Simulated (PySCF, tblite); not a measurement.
**C₅H₁₀B₂SSi: geometry, infrared bands and NMR shifts**

Wanted: the infrared bands and NMR shifts of C₅H₁₀B₂SSi (`BSB[SiH2]/C(C)=C/C#C`), by calculation.

Computed with tblite 0.8.0 and PySCF 2.14.0, with density-fitted response routines of our own, on a single molecule in the gas phase. Atoms are numbered from 0 throughout.

## Step 1: Starting geometry

19 atoms, charge 0, multiplicity 1; geometry from: force field or distance geometry start.

Bonds of the start (Å): B0–S1 1.87, S1–B2 1.87, B2–Si3 1.94, Si3–C4 1.86, C4–C5 1.50, C4–C6 1.35, C6–C7 1.44, C7–C8 1.20, B0–H9 1.19, B0–H10 1.18, B2–H11 1.18, Si3–H12 1.46, Si3–H13 1.48, C5–H14 1.11, C5–H15 1.12, C5–H16 1.11, C6–H17 1.08, C8–H18 1.07.

## Step 2: Optimising the geometry with GFN2-xTB

What the job is given:

```
{"job": {"kind": "relax", "xc": "GFN2-xTB", "basis": "xTB"}, "charge": 0, "multiplicity": 1}
B      2.403900     1.351300     0.412400
S      3.164300    -0.337400     0.142100
B      2.123000    -0.687700    -1.365700
Si     0.410300    -1.588700    -1.190800
C     -0.706500    -0.588400    -0.094000
C     -1.095200    -1.120800     1.248700
C     -1.130900     0.608000    -0.547800
C     -1.979600     1.467000     0.243500
C     -2.694300     2.176700     0.895400
H      1.430000     1.465000     1.095300
H      2.863400     2.303300    -0.106600
H      2.493400    -0.367600    -2.437600
H     -0.215500    -1.772200    -2.492700
H      0.652300    -2.915200    -0.578200
H     -2.197000    -1.216700     1.317500
H     -0.742800    -0.423700     2.055700
H     -0.633000    -2.111600     1.440600
H     -0.829600     0.955100    -1.521200
H     -3.326000     2.812700     1.475700
```

Run with:

```
$ OMP_NUM_THREADS=1 python probes_run.py task.json out
```

This one command runs all jobs of the session in turn.

Log:

```text
step      E/eV     max force
  0    -629.09466    1.440
  1    -629.16171    2.923
  2    -629.22809    1.227
  3    -629.25936    0.404
  4    -629.27652    0.379
  5    -629.29151    0.342
  6    -629.30385    0.327
  7    -629.32157    0.361
  8    -629.33749    0.343
  9    -629.35278    0.375
 10    -629.37263    0.448
 11    -629.40127    0.588
 12    -629.44118    0.659
 13    -629.49460    0.595
 14    -629.54390    0.493
 15    -629.58265    0.545
 16    -629.62983    0.608
 17    -629.69009    0.660
 18    -629.73443    0.668
 19    -629.77332    0.577
 20    -629.81969    0.528
 21    -629.84372    0.319
 22    -629.86238    0.276
 23    -629.87262    0.250
 24    -629.88360    0.253
 25    -629.89270    0.264
 26    -629.90321    0.289
 27    -629.91497    0.273
 28    -629.92670    0.239
 29    -629.93671    0.249
 30    -629.94547    0.248
 31    -629.95358    0.243
 32    -629.96140    0.345
 33    -629.97024    0.274
 34    -629.98214    0.267
 35    -629.99283    0.245
 36    -630.00465    0.253
 37    -630.01571    0.228
 38    -630.02421    0.188
 39    -630.02938    0.228
 40    -630.03658    0.230
 41    -630.04421    0.198
 42    -630.05093    0.187
 43    -630.05406    0.129
 44    -630.05636    0.091
 45    -630.05795    0.080
 46    -630.05954    0.098
 47    -630.06104    0.095
 48    -630.06258    0.095
 49    -630.06396    0.074
 50    -630.06504    0.071
 51    -630.06625    0.060
 52    -630.06751    0.087
 53    -630.06851    0.092
 54    -630.06933    0.078
 55    -630.07012    0.077
 56    -630.07158    0.080
 57    -630.07313    0.093
 58    -630.07509    0.118
 59    -630.07685    0.132
 60    -630.07883    0.114
 61    -630.08128    0.132
 62    -630.08371    0.133
 63    -630.08540    0.099
 64    -630.08661    0.093
 65    -630.08785    0.091
 66    -630.08920    0.103
 67    -630.09030    0.086
 68    -630.09105    0.062
 69    -630.09181    0.081
 70    -630.09298    0.089
 71    -630.09460    0.116
 72    -630.09626    0.112
 73    -630.09754    0.085
 74    -630.09872    0.094
 75    -630.10034    0.123
 76    -630.10265    0.139
 77    -630.10527    0.123
 78    -630.10749    0.107
 79    -630.10974    0.115
 80    -630.11254    0.173
 81    -630.11654    0.193
 82    -630.12018    0.135
 83    -630.12225    0.185
 84    -630.12376    0.141
 85    -630.12450    0.107
 86    -630.12543    0.082
 87    -630.12629    0.095
 88    -630.12727    0.113
 89    -630.12826    0.060
 90    -630.12905    0.045
 91    -630.12964    0.061
 92    -630.13021    0.059
 93    -630.13070    0.058
 94    -630.13124    0.061
 95    -630.13187    0.062
 96    -630.13270    0.072
 97    -630.13377    0.081
 98    -630.13492    0.082
 99    -630.13594    0.070
100    -630.13674    0.073
101    -630.13742    0.087
102    -630.13810    0.065
103    -630.13907    0.057
104    -630.13990    0.089
105    -630.14141    0.148
106    -630.14309    0.127
107    -630.14481    0.278
108    -630.14660    0.085
109    -630.14795    0.107
110    -630.14874    0.106
111    -630.14972    0.071
112    -630.15086    0.081
113    -630.15246    0.120
114    -630.15447    0.152
115    -630.15731    0.168
116    -630.16123    0.165
117    -630.16634    0.161
118    -630.17041    0.353
119    -630.17418    0.593
120    -630.17817    0.246
121    -630.18021    0.250
122    -630.18195    0.135
123    -630.18408    0.142
124    -630.18715    0.126
125    -630.18961    0.203
126    -630.19214    0.229
127    -630.19404    0.223
128    -630.19589    0.209
129    -630.19733    0.154
130    -630.19855    0.262
131    -630.19995    0.219
132    -630.20212    0.069
133    -630.20381    0.073
134    -630.20515    0.067
135    -630.20608    0.073
136    -630.20684    0.073
137    -630.20748    0.056
138    -630.20848    0.065
139    -630.20928    0.072
140    -630.21019    0.063
141    -630.21092    0.066
142    -630.21161    0.057
143    -630.21227    0.050
144    -630.21279    0.048
145    -630.21320    0.047
146    -630.21350    0.046
147    -630.21376    0.040
148    -630.21408    0.043
149    -630.21460    0.060
150    -630.21494    0.073
151    -630.21540    0.061
152    -630.21575    0.058
153    -630.21610    0.067
154    -630.21644    0.067
155    -630.21675    0.041
156    -630.21704    0.050
157    -630.21735    0.051
158    -630.21768    0.051
159    -630.21801    0.057
160    -630.21829    0.064
161    -630.21853    0.064
162    -630.21878    0.050
163    -630.21907    0.047
164    -630.21945    0.053
165    -630.21992    0.041
166    -630.22029    0.055
167    -630.22054    0.045
168    -630.22072    0.055
169    -630.22089    0.028
170    -630.22104    0.033
171    -630.22115    0.024
172    -630.22122    0.025
173    -630.22129    0.026
174    -630.22142    0.029
175    -630.22158    0.054
176    -630.22187    0.060
177    -630.22232    0.077
178    -630.22297    0.059
179    -630.22384    0.079
180    -630.22510    0.121
181    -630.22681    0.145
182    -630.22900    0.123
183    -630.23098    0.194
184    -630.22728    0.257
185    -630.23438    0.140
186    -630.23568    0.113
187    -630.23819    0.155
188    -630.23921    0.095
189    -630.24061    0.109
190    -630.24181    0.141
191    -630.24278    0.077
192    -630.24371    0.074
193    -630.24468    0.081
194    -630.24534    0.086
195    -630.24584    0.166
196    -630.24707    0.127
197    -630.24823    0.091
198    -630.24970    0.106
199    -630.25037    0.068
200    -630.25090    0.071
201    -630.25125    0.044
202    -630.25150    0.029
203    -630.25167    0.021
204    -630.25174    0.015
205    -630.25180    0.014
206    -630.25183    0.012
207    -630.25187    0.012
208    -630.25190    0.014
209    -630.25194    0.013
210    -630.25198    0.017
211    -630.25205    0.023
212    -630.25214    0.023
213    -630.25222    0.020
214    -630.25227    0.017
215    -630.25231    0.017
216    -630.25234    0.015
217    -630.25238    0.014
218    -630.25242    0.017
219    -630.25250    0.022
220    -630.25262    0.023
221    -630.25280    0.039
222    -630.25300    0.041
223    -630.25316    0.025
224    -630.25329    0.030
225    -630.25345    0.043
226    -630.25366    0.047
227    -630.25390    0.039
228    -630.25411    0.033
229    -630.25434    0.037
230    -630.25461    0.052
231    -630.25488    0.053
232    -630.25493    0.050
233    -630.25524    0.037
234    -630.25537    0.028
235    -630.25552    0.022
236    -630.25563    0.021
237    -630.25571    0.019
238    -630.25579    0.019
239    -630.25588    0.020
240    -630.25600    0.018
241    -630.25613    0.023
242    -630.25628    0.033
243    -630.25649    0.032
244    -630.25692    0.047
245    -630.25766    0.087
246    -630.25818    0.062
247    -630.25856    0.086
248    -630.25911    0.036
249    -630.25951    0.046
250    -630.25984    0.055
251    -630.25999    0.056
252    -630.26016    0.049
253    -630.26033    0.030
254    -630.26051    0.028
255    -630.26067    0.035
256    -630.26080    0.031
257    -630.26097    0.033
258    -630.26117    0.044
259    -630.26139    0.060
260    -630.26166    0.069
261    -630.26209    0.040
262    -630.26244    0.058
263    -630.26272    0.072
264    -630.26292    0.054
265    -630.26311    0.039
266    -630.26322    0.021
267    -630.26329    0.020
268    -630.26334    0.016
269    -630.26340    0.017
270    -630.26345    0.020
271    -630.26349    0.017
272    -630.26354    0.016
273    -630.26356    0.020
274    -630.26358    0.010
```

Step by step: (not every step is listed)

```tsv
step	energy from step 0 (eV)	largest force (eV/Å)
0	0.0000	1.4400
1	-0.0670	2.9234
2	-0.1334	1.2269
3	-0.1647	0.4038
4	-0.1819	0.3787
5	-0.1969	0.3424
6	-0.2092	0.3273
7	-0.2269	0.3607
8	-0.2428	0.3429
34	-0.8875	0.2670
60	-0.9842	0.1141
86	-1.0308	0.0822
112	-1.0562	0.0813
138	-1.1138	0.0649
164	-1.1248	0.0534
190	-1.1472	0.1415
216	-1.1577	0.0150
242	-1.1616	0.0328
268	-1.1687	0.0160
269	-1.1687	0.0175
270	-1.1688	0.0201
271	-1.1688	0.0165
272	-1.1689	0.0161
273	-1.1689	0.0198
274	-1.1689	0.0099
```

Close pairs (by a distance rule), those that changed most:

```tsv
bond	before (Å)	after (Å)	change (Å)
B0–S1	1.872	1.771	-0.100
S1–B2	1.866	1.795	-0.071
Si3–C4	1.858	1.897	+0.039
C6–C7	1.444	1.409	-0.035
C5–H15	1.123	1.090	-0.033
B0–H9	1.195	1.167	-0.028
B2–Si3	1.943	1.967	+0.024
C5–H16	1.110	1.090	-0.020
```

The next job starts from the end point, and lists it.

## Step 3: Vibrational analysis with GFN2-xTB

What the job is given:

```
{"job": {"kind": "ir", "xc": "GFN2-xTB", "basis": "xTB"}, "charge": 0, "multiplicity": 1}
B      4.177443     0.937041     0.556618
S      2.725385    -0.067197     0.700673
B      1.985916    -0.110776    -0.934131
Si     0.341020    -1.147144    -1.234245
C     -1.077274    -0.440195    -0.191772
C     -0.965547    -0.605708     1.291571
C     -2.116035     0.192137    -0.753812
C     -3.194921     0.751082    -0.040922
C     -4.120099     1.232259     0.557538
H      4.814694     1.092723     1.521597
H      4.470543     1.413106    -0.467462
H      2.522310     0.510062    -1.770550
H     -0.133132    -1.149858    -2.631258
H      0.447977    -2.570874    -0.861427
H     -1.787626    -0.115693     1.810256
H     -0.022148    -0.193286     1.648962
H     -0.971018    -1.665399     1.544994
H     -2.176743     0.296830    -1.830133
H     -4.930548     1.650141     1.076041
```

Log:

```text
mode    cm-1     km/mol
  1      21.4      0.20
  2      27.8      2.88
  3      56.2      0.15
  4      93.4      0.50
  5     111.8      0.30
  6     124.9      0.05
  7     131.7      0.31
  8     171.7      2.93
  9     225.7      0.57
 10     251.1      0.26
 11     262.3      1.45
 12     318.7      0.43
 13     343.4      8.35
 14     433.1     31.84
 15     440.8     41.08
 16     448.0      4.23
 17     571.0     25.33
 18     594.3     26.02
 19     628.9     14.91
 20     631.0     13.22
 21     649.1      0.83
 22     704.6    221.36
 23     756.6     39.76
 24     783.2     38.27
 25     789.7    126.75
 26     800.9     54.01
 27     814.7    216.07
 28     821.5     13.60
 29     839.3     33.46
 30     978.1     32.60
 31    1032.1      3.43
 32    1037.0     72.88
 33    1056.4      7.36
 34    1140.7      3.65
 35    1165.9    101.56
 36    1287.9      0.54
 37    1401.5      6.14
 38    1476.9      4.42
 39    1479.3      4.72
 40    1631.7      4.30
 41    2157.8    434.91
 42    2172.6    267.36
 43    2240.8      1.23
 44    2629.7     72.72
 45    2656.0    122.07
 46    2705.6     91.11
 47    2998.0     22.38
 48    3013.5     21.28
 49    3026.3     17.23
 50    3034.0     37.83
 51    3393.9      1.67
```

Which atoms move in the most intense modes:

```tsv
cm⁻¹	km/mol	atoms
705	221.4	H12 39 %, H13 26 %
790	126.8	H9 38 %, H10 35 %, B0 25 %
815	216.1	H12 38 %, H13 38 %
1166	101.6	H10 43 %, H9 42 %, B0 14 %
2158	434.9	H13 65 %, H12 31 %
2173	267.4	H12 66 %, H13 32 %
2656	122.1	H10 58 %, H9 37 %
2706	91.1	H9 55 %, H10 33 %, B0 12 %
```

## Step 4: NMR shieldings: PBE0/pcSseg-1

Same as in step 3 but for these lines:

```diff
@@ -1,2 +1,2 @@
-{"job": {"kind": "ir", "xc": "GFN2-xTB", "basis": "xTB"}, "charge": 0, "multiplicity": 1}
+{"job": {"kind": "nmr", "xc": "PBE0", "basis": "pcSseg-1"}, "charge": 0, "multiplicity": 1}
 B      4.177443     0.937041     0.556618
```

With the program's defaults for keys left out, this is: GIAO PBE0/pcSseg-1 NMR shielding, non-relativistic, gas phase.

Log:

```text
coarse grid: 17056 points
cycle   1  E = -933.1179628210  dE =  9.353e-01  |g| = 3.873e-01  |ddm| = 4.166e+00
cycle   2  E = -933.1255957171  dE = -7.633e-03  |g| = 3.542e-01  |ddm| = 9.546e-01
cycle   3  E = -933.1591013470  dE = -3.351e-02  |g| = 6.655e-02  |ddm| = 4.577e-01
cycle   4  E = -933.1596565645  dE = -5.552e-04  |g| = 4.991e-02  |ddm| = 9.856e-02
cycle   5  E = -933.1602832614  dE = -6.267e-04  |g| = 1.161e-02  |ddm| = 4.624e-02
cycle   6  E = -933.1603165763  dE = -3.331e-05  |g| = 4.203e-03  |ddm| = 1.403e-02
cycle   7  E = -933.1603215223  dE = -4.946e-06  |g| = 1.030e-03  |ddm| = 4.992e-03
final grid: 155848 points
cycle   8  E = -933.2151497063  dE = -4.678e-05  |g| = 8.018e-03  |ddm| = 5.339e-02
cycle   9  E = -933.2151447758  dE =  4.930e-06  |g| = 9.080e-03  |ddm| = 1.702e-02
cycle  10  E = -933.2151663289  dE = -2.155e-05  |g| = 1.941e-03  |ddm| = 1.018e-02
cycle  11  E = -933.2151672417  dE = -9.127e-07  |g| = 4.811e-04  |ddm| = 1.786e-03
cycle  12  E = -933.2151673001  dE = -5.847e-08  |g| = 1.147e-04  |ddm| = 5.632e-04
cycle  13  E = -933.2151673034  dE = -3.271e-09  |g| = 4.489e-05  |ddm| = 1.889e-04
cycle  14  E = -933.2151673039  dE = -4.504e-10  |g| = 1.902e-05  |ddm| = 5.523e-05
converged SCF energy = -933.2151673039

GIAO shielding tensors (ppm)
atom      isotropic    diamagn.    paramagn.     s11        s22        s33       span
  0 B       23.118     195.107    -171.989    -29.312    -17.966    116.632    145.945
  1 S      258.569    1061.509    -802.940    -55.395     24.873    806.230    861.624
  2 B        4.365     202.772    -198.407    -76.999    -32.412    122.507    199.506
  3 Si     416.155     881.889    -465.733    374.427    421.461    452.578     78.151
  4 C       28.936     263.253    -234.317    -86.813     -1.237    174.859    261.672
  5 C      162.395     248.268     -85.873    143.556    162.982    180.646     37.090
  6 C       59.416     255.370    -195.954    -45.181     81.807    141.623    186.804
  7 C      101.936     251.895    -149.959      1.119      6.707    297.981    296.862
  8 C       92.607     259.088    -166.481     33.851     53.114    190.857    157.006
  9 H       24.065      29.331      -5.266     19.115     25.911     27.167      8.052
 10 H       24.178      29.090      -4.913     18.464     26.220     27.850      9.386
 11 H       22.445      32.070      -9.625     16.003     25.072     26.260     10.257
 12 H       27.387      29.626      -2.239     24.146     25.950     32.064      7.919
 13 H       27.262      28.853      -1.591     24.557     25.848     31.382      6.825
 14 H       28.555      30.726      -2.170     23.487     28.970     33.210      9.723
 15 H       29.292      31.797      -2.505     23.664     28.541     35.670     12.005
 16 H       29.691      29.303       0.388     26.297     27.519     35.259      8.962
 17 H       25.601      29.953      -4.353     21.379     25.799     29.624      8.245
 18 H       28.628      34.218      -5.590     24.763     25.311     35.809     11.046
```

Wall time 90 s (1 thread of Arm Neoverse N1, shared host); peak memory 0.96 GiB.

The references, computed at this level on geometries of the same kind, shield at (ppm): 1H TMS 31.72, 13C TMS 186.9, 29Si TMS 349.2, 11B BF3·OEt2 100.1, 33S CS2 504. Their shielding less the atom's gives the shift. The references are single molecules in the gas phase. Atoms listed in one row are averaged.

```tsv
atoms	environment	σ (ppm)	δ (ppm)	δ scaled to CDCl3
C4	fully substituted alkene carbon	28.9	158.0	152.3
C6	alkene CH	59.4	127.5	122.5
C8	terminal alkyne carbon	92.6	94.3	90.1
C7	alkyne carbon	101.9	85.0	81.0
C5	allylic methyl carbon	162.4	24.5	22.0
H11	hydrogen on a boron bonded to S, Si	22.45	9.27	–
H9, H10	hydrogen on a boron bonded to S	24.12	7.60	–
H17	hydrogen on an alkene CH	25.60	6.12	5.87
H12, H13	hydrogen on a silicon bonded to C, B	27.32	4.39	–
H18	hydrogen on a terminal alkyne carbon	28.63	3.09	3.02
H14, H15, H16	hydrogen on an allylic methyl carbon	29.18	2.54	2.50
B2	boron bonded to S, Si, H	4.4	95.7	–
B0	boron bonded to S, 2 H	23.1	76.9	–
S1	sulfur bonded to 2 B	259	245	–
Si3	silicon bonded to C, B, 2 H	416.2	-67.0	–
```

The scaled column applies a straight-line fit of computed shieldings to shifts measured in CDCl3, with any fitted terms for Cl, Br or S neighbours (root-mean-square error 0.16 ppm for H, 1.9 ppm for C).

Charges from the same density, by scheme (e):

```tsv
atoms	Mulliken	IAO	Hirshfeld	ESP fit
B0	0.07	-0.12	0.11	0.35
S1	-0.23	0.14	0.00	-0.27
B2	-0.20	-0.27	0.05	0.29
Si3	0.60	0.60	0.25	0.03
C4	-0.53	-0.20	-0.06	0.20
C5	-0.18	-0.42	-0.12	-0.43
C6	-0.10	-0.17	-0.05	-0.39
C7	0.27	-0.02	-0.04	0.22
C8	-0.35	-0.24	-0.11	-0.53
```

Mayer bond orders: B0–S1 1.19, S1–B2 1.18, B2–Si3 0.88, Si3–C4 0.85, C4–C5 1.07, C4–C6 1.81, C6–C7 1.12, C7–C8 2.37.

## Step 5: What came out

```
                                                              quantity                                   value
                             strongest single infrared mode (GFN2-xTB)                   2158 cm⁻¹, 435 km/mol
                                          zero-point energy (GFN2-xTB)                           80.9 kcal/mol
                                13C shifts against TMS (PBE0/pcSseg-1)      158.0, 127.5, 94.3, 85.0, 24.5 ppm
1H shifts against TMS (PBE0/pcSseg-1, means over atoms taken as alike)  9.27, 7.60, 6.12, 4.39, 3.09, 2.54 ppm
                           11B shifts against BF3·OEt2 (PBE0/pcSseg-1)                          95.7, 76.9 ppm
                                33S shifts against CS2 (PBE0/pcSseg-1)                                 245 ppm
                               29Si shifts against TMS (PBE0/pcSseg-1)                               -67.0 ppm
```

**Reading.** The optimisation took 274 steps and gained 1.169 eV; among the close pairs (by a distance rule), B0–S1 changed most, from 1.872 to 1.771 Å. No mode is imaginary among the 51: a minimum at this level. The strongest single mode, at 2158 cm⁻¹, moves mainly H13. GFN2-xTB is a fitted tight-binding method: band positions and strengths are rough. Its intensities can rank the bands wrongly. At PBE0/pcSseg-1: Shielding is most anisotropic at S1 (span 862 ppm, paramagnetic term -803 ppm).
